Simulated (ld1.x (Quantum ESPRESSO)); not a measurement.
# An RRKJ potential for cerium, from input to tests

Aim: build the potential from the settings below, then test how well it stands in for the atom: other configurations, scattering, ghost states and the plane-wave cutoff that it needs.

The numbers are computed with ld1.x (Quantum ESPRESSO) 7.5 (PBE, scalar-relativistic, spin-unpolarised reference atom).

**1. Settings**

The settings as typed:

| Property | Result |
| --- | --- |
| element | cerium (Ce, Z = 58) |
| type | norm-conserving RRKJ (Kleinman–Bylander form) |
| frozen core | [Xe] |
| valence charge | 4 |
| reference configuration | 4f1 5d1 6s2 6p0 |
| partial waves | 6p (bound, empty): rc 4.00 bohr; 5d (bound): rc 3.00 bohr; 4f (bound): rc 1.45 bohr; 6s (bound): rc 2.82 bohr |
| local potential | the s channel |
| core correction | a·sin(br)/r model core inside 1.50 bohr |

An earlier all-electron run gives the scale for the radii.

All-electron outer shells of the reference configuration (PBE, scalar-relativistic, ld1.x):

```
shell  level (eV)  outermost node (bohr)  outermost maximum (bohr)
   5s      -40.59                   0.75                      1.37
   5p      -23.22                   0.81                      1.55
   4f       -5.38                      –                      0.71
   6s       -3.74                   1.82                      3.72
   5d       -3.06                   0.92                      2.15
   6p       -1.35                   2.16                      4.90
```

**2. Generating the potential**

Input file Ce.in:

```
 &input
   title='Ce', zed=58., rel=1, dft='PBE', iswitch=3,
   config='[Xe] 4f1 5d1 6s2 6p0',
   nld=4, rlderiv=4.35, eminld=-2.0, emaxld=5.0, deld=0.02
 /
 &inputp
   pseudotype=2, tm=.false., lloc=0,
   nlcc=.true., rcore=1.50,
   file_pseudopw='Ce.UPF', file_wfcaegen='ae.wfc', file_wfcncgen='nc.wfc', file_beta='beta', file_chi='chi'
 /
4
6P  2  1   0.00   0.00  4.00  4.00  0.0
5D  3  2   1.00   0.00  3.00  3.00  0.0
4F  4  3   1.00   0.00  1.45  1.45  0.0
6S  1  0   2.00   0.00  2.82  2.82  0.0
 &test
   configts(1)='4f1 5d1 6s2 6p0'
 /
```

Command:

```sh
$ ld1.x < Ce.in > Ce.out
```

The output, Ce.out (without the banner and most projector matrices):

```text
     Program LD1 v.7.5
     --------------------------- All-electron run ----------------------------

     Ce
     scalar relativistic calculation

     atomic number is 58.00
     dft =PBE   lsd =0 sic =0 latt =0  beta=0.20 tr2=1.0E-14
     Exchange-correlation= PBE
                           (   1   4   3   4   0   0   0)
     mesh =1255 r(mesh) = 100.94310 a.u. xmin = -7.00 dx = 0.01250
     1 Ry =  13.60569312 eV, c = 137.03599908

     n l     nl                  e(Ry)          e(Ha)          e(eV)
     1 0     1S 1( 2.00)     -2959.8822     -1479.9411    -40271.2494
     2 0     2S 1( 2.00)      -473.9186      -236.9593     -6447.9906
     2 1     2P 1( 6.00)      -424.4245      -212.2122     -5774.5890
     3 0     3S 1( 2.00)      -102.0511       -51.0255     -1388.4756
     3 1     3P 1( 6.00)       -86.3125       -43.1563     -1174.3417
     4 0     4S 1( 2.00)       -20.6496       -10.3248      -280.9523
     4 1     4P 1( 6.00)       -15.5126        -7.7563      -211.0600
     3 2     3D 1(10.00)       -63.9638       -31.9819      -870.2723
     5 0     5S 1( 2.00)        -2.9833        -1.4916       -40.5896
     5 1     5P 1( 6.00)        -1.7070        -0.8535       -23.2249
     4 2     4D 1(10.00)        -8.1205        -4.0602      -110.4850
     4 3     4F 1( 1.00)        -0.3955        -0.1978        -5.3816
     5 2     5D 1( 1.00)        -0.2248        -0.1124        -3.0589
     6 0     6S 1( 2.00)        -0.2752        -0.1376        -3.7445
     6 1     6P 1( 0.00)        -0.0991        -0.0495        -1.3482

     final scf error:  9.3E-15 reached in  34 iterations

     Etot =  -17720.920199 Ry,   -8860.460100 Ha, -241105.402090 eV

     Ekin =   18783.408991 Ry,    9391.704496 Ha,  255561.298541 eV
     Encl =  -42926.196824 Ry,  -21463.098412 Ha, -584040.660919 eV
     Eh   =    6840.264268 Ry,    3420.132134 Ha,   93066.536514 eV
     Exc  =    -418.396635 Ry,    -209.198318 Ha,   -5692.576226 eV

     normalization and overlap integrals

     s(1S/1S) =  1.000000  <r> =   0.0246  <r2> =    0.0008  r(max) =   0.0158
     s(2S/2S) =  1.000000  <r> =   0.1052  <r2> =    0.0131  r(max) =   0.0887
     s(2P/2P) =  1.000000  <r> =   0.0924  <r2> =    0.0104  r(max) =   0.0717
     s(3S/3S) =  1.000000  <r> =   0.2786  <r2> =    0.0887  r(max) =   0.2534
     s(3P/3P) =  1.000000  <r> =   0.2767  <r2> =    0.0887  r(max) =   0.2502
     s(4S/4S) =  1.000000  <r> =   0.6373  <r2> =    0.4581  r(max) =   0.5928
     s(4P/4P) =  1.000000  <r> =   0.6748  <r2> =    0.5175  r(max) =   0.6154
     s(3D/3D) =  1.000000  <r> =   0.2536  <r2> =    0.0758  r(max) =   0.2049
     s(5S/5S) =  1.000000  <r> =   1.5175  <r2> =    2.5863  r(max) =   1.3697
     s(5P/5P) =  1.000000  <r> =   1.7596  <r2> =    3.5093  r(max) =   1.5520
     s(4D/4D) =  1.000000  <r> =   0.7442  <r2> =    0.6422  r(max) =   0.6551
     s(4F/4F) =  1.000000  <r> =   1.1051  <r2> =    1.6272  r(max) =   0.7061
     s(5D/5D) =  1.000000  <r> =   2.9518  <r2> =   10.5529  r(max) =   2.1480
     s(6S/6S) =  1.000000  <r> =   4.3478  <r2> =   21.4049  r(max) =   3.7231
     s(6P/6P) =  1.000000  <r> =   5.9220  <r2> =   40.2248  r(max) =   4.9016

     ------------------------ End of All-electron run ------------------------

     --------------------- Generating NC pseudopotential ---------------------

      Generating local pot.: lloc=0, matching radius rcloc =   2.8200

      Computing core charge for nlcc:

       r > 1.51 : true rho core
       r < 1.51 : rho core = a sin(br)/r    a=   6.47  b=   1.52

      Integrated core pseudo-charge :  11.34

      Wfc   6P  rcut= 4.013  Estimated cut-off energy=       10.56 Ry
      This function has    0 nodes for 0 < r <    4.013

      Wfc   5D  rcut= 2.973  Estimated cut-off energy=       26.35 Ry
      This function has    0 nodes for 0 < r <    2.973

      Wfc   4F  rcut= 1.440  Estimated cut-off energy=      142.84 Ry
      This function has    0 nodes for 0 < r <    1.440

     ------------------- End of pseudopotential generation -------------------

     [... the all-electron block is printed once more ...]


     Computing logarithmic derivative in   4.35283
     Message from routine compute phi:
     negative determinant

      ld=  -0.172318 f2ae  0.082937 faenor  0.574123
     Computing logarithmic derivative in   4.35283
     Computing the partial wave expansion
       no projector for channel:   0
     R is outside the sphere for l=    1 j= 0.00
     R is outside the sphere for l=    2 j= 0.00
     R is outside the sphere for l=    3 j= 0.00

     ---------------------- Testing the pseudopotential ----------------------

     Ce
     scalar relativistic calculation

     atomic number is 58.00   valence charge is  4.00
     dft =PBE   lsd =0 sic =0 latt =0  beta=0.20 tr2=1.0E-14
     mesh =1255 r(mesh) = 100.94310 xmin = -7.00 dx = 0.01250

     n l     nl             e AE (Ry)        e PS (Ry)    De AE-PS (Ry)
     4 3     4F   1( 1.00)       -0.39554       -0.39554        0.00000
     3 2     5D   1( 1.00)       -0.22482       -0.22482        0.00000
     1 0     6S   1( 2.00)       -0.27522       -0.27522       -0.00000
     2 1     6P   1( 0.00)       -0.09909       -0.09909        0.00000

     eps = 3.3E-16  iter =  3

     Etot =  -17720.920199 Ry,   -8860.460100 Ha, -241105.402090 eV
     Etotps =   -17.726207 Ry,      -8.863103 Ha,    -241.177332 eV

     Ekin =      19.507737 Ry,       9.753869 Ha,     265.416287 eV
     Encl =      -8.098533 Ry,      -4.049267 Ha,    -110.186159 eV
     Ehrt =       4.723517 Ry,       2.361759 Ha,      64.266724 eV
     Ecxc =     -15.072462 Ry,      -7.536231 Ha,    -205.071287 eV
     (Ecc =     -12.039707 Ry,      -6.019854 Ha,    -163.808565 eV)
     Epseu=     -18.786466 Ry,      -9.393233 Ha,    -255.602896 eV

     ---------------------- End of pseudopotential test ----------------------
```

Run time: 1.6 s. Hardware: 1 thread of Neoverse-V2, shared host. This counts the later configuration tests of the new file too.

All-electron and pseudo partial waves u(r) = r·R(r), from the program's wave files:

| r (bohr) | 6s AE | 6s PS |
| --- | --- | --- |
| 0.200 | -0.1105 | 0.0457 |
| 0.400 | 0.1142 | 0.0864 |
| 0.600 | 0.1220 | 0.1177 |
| 0.800 | -0.0667 | 0.1376 |
| 1.000 | -0.2156 | 0.1469 |
| 1.200 | -0.2603 | 0.1497 |
| 1.400 | -0.2189 | 0.1514 |
| 1.600 | -0.1256 | 0.1578 |
| 1.800 | -0.0102 | 0.1740 |
| 2.000 | 0.1072 | 0.2047 |
| 2.200 | 0.2150 | 0.2528 |
| 2.400 | 0.3077 | 0.3161 |
| 2.600 | 0.3834 | 0.3839 |
| 2.800 | 0.4426 | 0.4426 |
| 3.000 | 0.4868 | 0.4868 |
| 3.200 | 0.5178 | 0.5178 |
| 3.400 | 0.5373 | 0.5373 |
| 3.600 | 0.5472 | 0.5472 |
| 3.800 | 0.5489 | 0.5489 |
| 4.000 | 0.5438 | 0.5438 |
| 4.200 | 0.5331 | 0.5331 |
| 4.400 | 0.5178 | 0.5178 |
| 4.600 | 0.4991 | 0.4991 |
| 4.800 | 0.4778 | 0.4778 |
| 5.000 | 0.4546 | 0.4546 |
| 5.200 | 0.4303 | 0.4303 |

(Part 1 of 2 ends here.)
